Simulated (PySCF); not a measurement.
# CH8B2N2: runs on many settings

Aim: see how CH8B2N2 (`BNBNC`) answers to the choice of functional, basis, grid and SCF options.

Programs: PySCF 2.14.0, with density-fitted response routines of our own. Each step states its level of theory. These are calculated values for one molecule in the gas phase, unless marked as measured. Atoms count from 0, in the outputs and in this text.

## Step 1: Starting geometry

13 atoms, charge 0, multiplicity 1; geometry from: GFN2-xTB.

Bonds of the start (Å): B0–N1 1.39, N1–B2 1.45, B2–N3 1.38, N3–C4 1.44, B0–H5 1.17, B0–H6 1.17, N1–H7 1.01, B2–H8 1.17, N3–H9 1.01, C4–H10 1.09, C4–H11 1.09, C4–H12 1.09.

## Step 2: NMR shieldings: PBE0/pcSseg-1

What the job is given:

```
{"job": {"kind": "nmr", "xc": "PBE0", "basis": "pcSseg-1"}, "charge": 0, "multiplicity": 1}
B     -2.365497    -0.307112     0.013030
N     -1.343257    -0.426164    -0.925734
B      0.085810    -0.236429    -0.810588
N      0.663548     0.126276     0.394076
C      2.058326     0.356064     0.675427
H     -2.123113    -0.007562     1.121949
H     -3.475112    -0.511710    -0.313631
H     -1.632085    -0.689798    -1.856918
H      0.765773    -0.391739    -1.756108
H      0.072596     0.257044     1.201873
H      2.423014    -0.330973     1.445445
H      2.639582     0.198908    -0.230930
H      2.226027     1.379938     1.024381
```

With the program's defaults for keys left out, this is: GIAO PBE0/pcSseg-1 NMR shielding, non-relativistic, gas phase.

On the command line:

```bash
> OMP_NUM_THREADS=1 python probes_run.py task.json out
```

The driver reads the jobs from task.json and runs them one after another.

The log of the run:

```text
coarse grid: 10344 points
cycle   1  E = -201.8806220704  dE =  3.854e-01  |g| = 4.069e-01  |ddm| = 2.904e+00
cycle   2  E = -201.8700800557  dE =  1.054e-02  |g| = 4.867e-01  |ddm| = 6.650e-01
cycle   3  E = -201.9215303665  dE = -5.145e-02  |g| = 6.795e-02  |ddm| = 3.581e-01
cycle   4  E = -201.9225651510  dE = -1.035e-03  |g| = 1.545e-02  |ddm| = 5.341e-02
cycle   5  E = -201.9226193202  dE = -5.417e-05  |g| = 4.990e-03  |ddm| = 1.364e-02
cycle   6  E = -201.9226242290  dE = -4.909e-06  |g| = 2.046e-03  |ddm| = 4.342e-03
final grid: 98584 points
cycle   7  E = -201.9449332987  dE = -3.006e-05  |g| = 8.382e-03  |ddm| = 2.076e-02
cycle   8  E = -201.9449228170  dE =  1.048e-05  |g| = 1.103e-02  |ddm| = 1.291e-02
cycle   9  E = -201.9449494164  dE = -2.660e-05  |g| = 1.023e-03  |ddm| = 7.154e-03
cycle  10  E = -201.9449496621  dE = -2.457e-07  |g| = 2.135e-04  |ddm| = 7.832e-04
cycle  11  E = -201.9449496702  dE = -8.073e-09  |g| = 8.050e-05  |ddm| = 1.449e-04
cycle  12  E = -201.9449496715  dE = -1.264e-09  |g| = 2.246e-05  |ddm| = 5.371e-05
cycle  13  E = -201.9449496716  dE = -1.109e-10  |g| = 6.574e-06  |ddm| = 1.963e-05
converged SCF energy = -201.9449496716

GIAO shielding tensors (ppm)
atom      isotropic    diamagn.    paramagn.     s11        s22        s33       span
  0 B       60.200     196.843    -136.643     24.779     28.266    127.557    102.778
  1 N      106.445     320.296    -213.851    -47.692    125.406    241.621    289.313
  2 B       74.251     198.441    -124.190     40.525     77.523    104.704     64.179
  3 N      169.880     324.025    -154.146     75.250    211.086    223.303    148.053
  4 C      151.464     241.940     -90.476    130.520    138.142    185.731     55.211
  5 H       26.423      32.781      -6.358     23.794     26.215     29.261      5.467
  6 H       26.699      29.645      -2.946     25.385     26.840     27.874      2.490
  7 H       25.666      30.241      -4.575     21.755     26.141     29.103      7.348
  8 H       27.395      32.127      -4.732     25.584     27.311     29.290      3.707
  9 H       27.569      35.545      -7.976     19.773     29.049     33.884     14.112
 10 H       28.634      27.682       0.952     23.842     26.809     35.250     11.408
 11 H       28.599      28.524       0.076     25.202     27.529     33.067      7.865
 12 H       28.630      27.776       0.855     23.835     26.808     35.248     11.413
```

It took 9 s on 1 thread of Arm Neoverse V1, shared host; peak memory 0.59 GiB.

The references, computed at this level on geometries of the same kind, shield at (ppm): ¹H TMS 31.72, ¹³C TMS 186.9, ¹⁵N NH3 267.7, ¹¹B BF3·OEt2 100.1. Their shielding less the atom's gives the shift. The references are single molecules in the gas phase, so shifts against H2O, NH3, PH3, H3PO4 or CFCl3 are not on the usual liquid scales and can be off by tens of ppm. Atoms listed in one row are averaged.

```csv
atoms,environment,σ (ppm),δ (ppm),δ scaled to CDCl3
C4,methyl carbon bonded to N,151.5,35.5,32.7
H7,hydrogen on a nitrogen bonded to 2 B,25.67,6.05,–
"H5, H6",hydrogen on a boron bonded to N,26.56,5.16,–
H8,hydrogen on a boron bonded to 2 N,27.39,4.32,–
H9,"hydrogen on a nitrogen bonded to C, B",27.57,4.15,–
"H10, H11, H12",hydrogen on a methyl carbon bonded to N,28.62,3.10,3.02
B0,"boron bonded to N, 2 H",60.2,39.9,–
B2,"boron bonded to 2 N, H",74.3,25.8,–
N1,"nitrogen bonded to 2 B, H",106.4,161.3,–
N3,"nitrogen bonded to C, B, H",169.9,97.8,–
```

The scaled column applies a straight-line fit of computed shieldings to shifts measured in CDCl3 (root-mean-square error 0.16 ppm for H, 1.9 ppm for C).

The run also stored atomic charges by several schemes (e):

```csv
atoms,Mulliken,IAO,Hirshfeld,ESP fit
B0,0.12,0.01,0.12,0.29
N1,-0.51,-0.44,-0.22,-0.54
B2,0.35,0.16,0.15,0.26
N3,-0.53,-0.38,-0.17,-0.35
C4,-0.08,-0.29,-0.06,-0.28
```

Mayer bond orders: B0–N1 1.34, N1–B2 1.05, B2–N3 1.31, N3–C4 0.97.

## Step 3: TDDFT and polarisability: PBE0/def2-SVPD

Settings changed since step 2:

```diff
@@ -1,2 +1,2 @@
-{"job": {"kind": "nmr", "xc": "PBE0", "basis": "pcSseg-1"}, "charge": 0, "multiplicity": 1}
+{"job": {"kind": "uv", "xc": "PBE0", "basis": "def2-SVPD", "nstates": 6, "ntriplets": 2}, "charge": 0, "multiplicity": 1}
 B     -2.365497    -0.307112     0.013030
```

Level: TDDFT PBE0/def2-SVPD, vertical, gas phase, core orbitals frozen in the response.

The log of the run:

```text
coarse grid: 10344 points
cycle   1  E = -201.7724911008  dE =  3.427e-01  |g| = 3.960e-01  |ddm| = 6.467e+00
cycle   2  E = -201.7597713332  dE =  1.272e-02  |g| = 4.806e-01  |ddm| = 1.428e+00
cycle   3  E = -201.8120981006  dE = -5.233e-02  |g| = 6.421e-02  |ddm| = 5.834e-01
cycle   4  E = -201.8130548537  dE = -9.568e-04  |g| = 1.592e-02  |ddm| = 1.323e-01
cycle   5  E = -201.8131185790  dE = -6.373e-05  |g| = 3.948e-03  |ddm| = 3.237e-02
cycle   6  E = -201.8131216105  dE = -3.032e-06  |g| = 1.943e-03  |ddm| = 7.986e-03
final grid: 98584 points
cycle   7  E = -201.8351685217  dE = -3.154e-05  |g| = 8.133e-03  |ddm| = 1.179e-01
cycle   8  E = -201.8351576000  dE =  1.092e-05  |g| = 1.081e-02  |ddm| = 2.230e-02
cycle   9  E = -201.8351843196  dE = -2.672e-05  |g| = 9.790e-04  |ddm| = 1.127e-02
cycle  10  E = -201.8351845468  dE = -2.273e-07  |g| = 2.015e-04  |ddm| = 2.007e-03
cycle  11  E = -201.8351845545  dE = -7.641e-09  |g| = 7.392e-05  |ddm| = 3.482e-04
cycle  12  E = -201.8351845556  dE = -1.102e-09  |g| = 2.476e-05  |ddm| = 1.092e-04
cycle  13  E = -201.8351845557  dE = -1.419e-10  |g| = 5.603e-06  |ddm| = 4.901e-05
converged SCF energy = -201.8351845557

Static polarisability (au): isotropic 59.024, principal 43.339 58.030 75.703

Singlet excitations
state   eV       nm        f      main configurations
  1   5.7785    214.6   0.14679   H->L 0.99
  2   6.6519    186.4   0.00002   H-1->L 0.86, H->L+1 0.12
  3   6.6906    185.3   0.00155   H->L+1 0.80, H-1->L 0.12
  4   7.1281    173.9   0.00013   H->L+2 0.89
  5   7.5343    164.6   0.00001   H->L+3 0.87
  6   7.6074    163.0   0.01626   H-3->L 0.93

Triplet excitations (Tamm-Dancoff, eV): 4.8716 5.9921
```

Wall time 13 s (1 thread of Arm Neoverse V1, shared host); peak memory 0.75 GiB.

Frontier orbitals and where they lie:

```csv
orbital,eV,atoms
HOMO−3,-9.61,"B2 30 %, H8 28 %, N1 11 %"
HOMO−2,-9.45,"N1 49 %, B2 15 %, B0 12 %"
HOMO−1,-8.95,"B0 38 %, H6 22 %, H5 19 %"
HOMO,-7.26,"N3 47 %, N1 16 %, C4 11 %"
LUMO,-0.50,"B0 40 %, N1 17 %, B2 16 %"
LUMO+1,0.62,"B2 34 %, B0 24 %, C4 10 %"
LUMO+2,1.04,"C4 24 %, H7 14 %, H12 10 %"
```

With each of the 6 states as a Gaussian band of 0.4 eV half-width at 1/e, the curve within the window shown has maxima at 215 nm (ε 5,900), 163 nm (ε 660) L/(mol cm). Beyond the last state computed it falls off for lack of states. The curve at chosen wavelengths:

```
 nm  ε (L/mol/cm)
157           375
160           571
164           655
167           550
170           378
173           225
177           111
180            83
183            83
187           125
190           226
193           458
196           903
200          1916
203          2952
206          4074
209          5071
213          5859
216          5903
219          5497
223          4469
226          3546
229          2650
232          1875
236          1094
239           693
```

Ground-state properties from the same run:

```csv
property,computed
dipole moment (D),1.21
polarisability (Å³),8.75
HOMO–LUMO gap (eV),6.76
−ε(HOMO) (eV),7.26
```

## Step 4: Nuclear shieldings: PW91/aug-pcSseg-1

Settings changed since step 3:

```diff
@@ -1,2 +1,2 @@
-{"job": {"kind": "uv", "xc": "PBE0", "basis": "def2-SVPD", "nstates": 6, "ntriplets": 2}, "charge": 0, "multiplicity": 1}
+{"job": {"kind": "nmr", "xc": "PW91", "basis": "aug-pcSseg-1", "pop": true, "scf": {"guess": "huckel"}}, "charge": 0, "multiplicity": 1}
 B     -2.365497    -0.307112     0.013030
```

Level: GIAO PW91/aug-pcSseg-1 NMR shielding, non-relativistic, gas phase.

The log of the run:

```text
final grid: 98584 points
cycle   1  E = -200.6851138570  dE = -4.924e-01  |g| = 2.431e+00  |ddm| = 8.628e+00
cycle   2  E = -200.2162006902  dE =  4.689e-01  |g| = 2.331e+00  |ddm| = 8.406e+00
cycle   3  E = -202.0566525170  dE = -1.840e+00  |g| = 4.616e-01  |ddm| = 7.271e+00
cycle   4  E = -202.0775317688  dE = -2.088e-02  |g| = 3.621e-01  |ddm| = 1.307e+00
cycle   5  E = -202.1084201286  dE = -3.089e-02  |g| = 1.064e-01  |ddm| = 5.629e-01
cycle   6  E = -202.1106534837  dE = -2.233e-03  |g| = 3.377e-02  |ddm| = 1.600e-01
cycle   7  E = -202.1108718839  dE = -2.184e-04  |g| = 1.132e-02  |ddm| = 8.697e-02
cycle   8  E = -202.1108982310  dE = -2.635e-05  |g| = 4.235e-03  |ddm| = 2.223e-02
cycle   9  E = -202.1109027123  dE = -4.481e-06  |g| = 4.597e-04  |ddm| = 7.541e-03
cycle  10  E = -202.1109027723  dE = -5.993e-08  |g| = 8.273e-05  |ddm| = 1.599e-03
cycle  11  E = -202.1109027742  dE = -1.928e-09  |g| = 2.030e-05  |ddm| = 3.091e-04
cycle  12  E = -202.1109027743  dE = -1.129e-10  |g| = 8.609e-06  |ddm| = 5.814e-05
converged SCF energy = -202.1109027743

GIAO shielding tensors (ppm)
atom      isotropic    diamagn.    paramagn.     s11        s22        s33       span
  0 B       55.463     200.659    -145.196     20.519     21.481    124.390    103.871
  1 N       93.148     319.911    -226.763    -64.814    111.991    232.267    297.082
  2 B       69.790     188.876    -119.086     36.898     72.571     99.901     63.003
  3 N      155.683     331.549    -175.866     60.935    190.828    215.286    154.351
  4 C      145.251     268.504    -123.253    123.693    130.303    181.758     58.065
  5 H       26.216      34.400      -8.183     23.190     26.451     29.008      5.818
  6 H       26.525      29.148      -2.623     25.002     26.880     27.694      2.692
  7 H       25.179      43.045     -17.866     21.637     26.203     27.698      6.061
  8 H       27.100      29.919      -2.819     25.445     26.764     29.091      3.647
  9 H       27.048      47.590     -20.543     20.340     28.482     32.321     11.981
 10 H       28.503      23.319       5.185     24.175     26.706     34.629     10.455
 11 H       28.403      30.905      -2.502     25.213     27.574     32.423      7.210
 12 H       28.501      23.614       4.887     24.169     26.704     34.628     10.460
```

Wall time 29 s (1 thread of Arm Neoverse V1, shared host); peak memory 0.65 GiB.

Key values: σ C4 145.3, B0 55.5, B2 69.8, N1 93.1, H7 25.18, H5 26.37 ppm (means over like atoms).

(Part 1 of 2 ends here.)
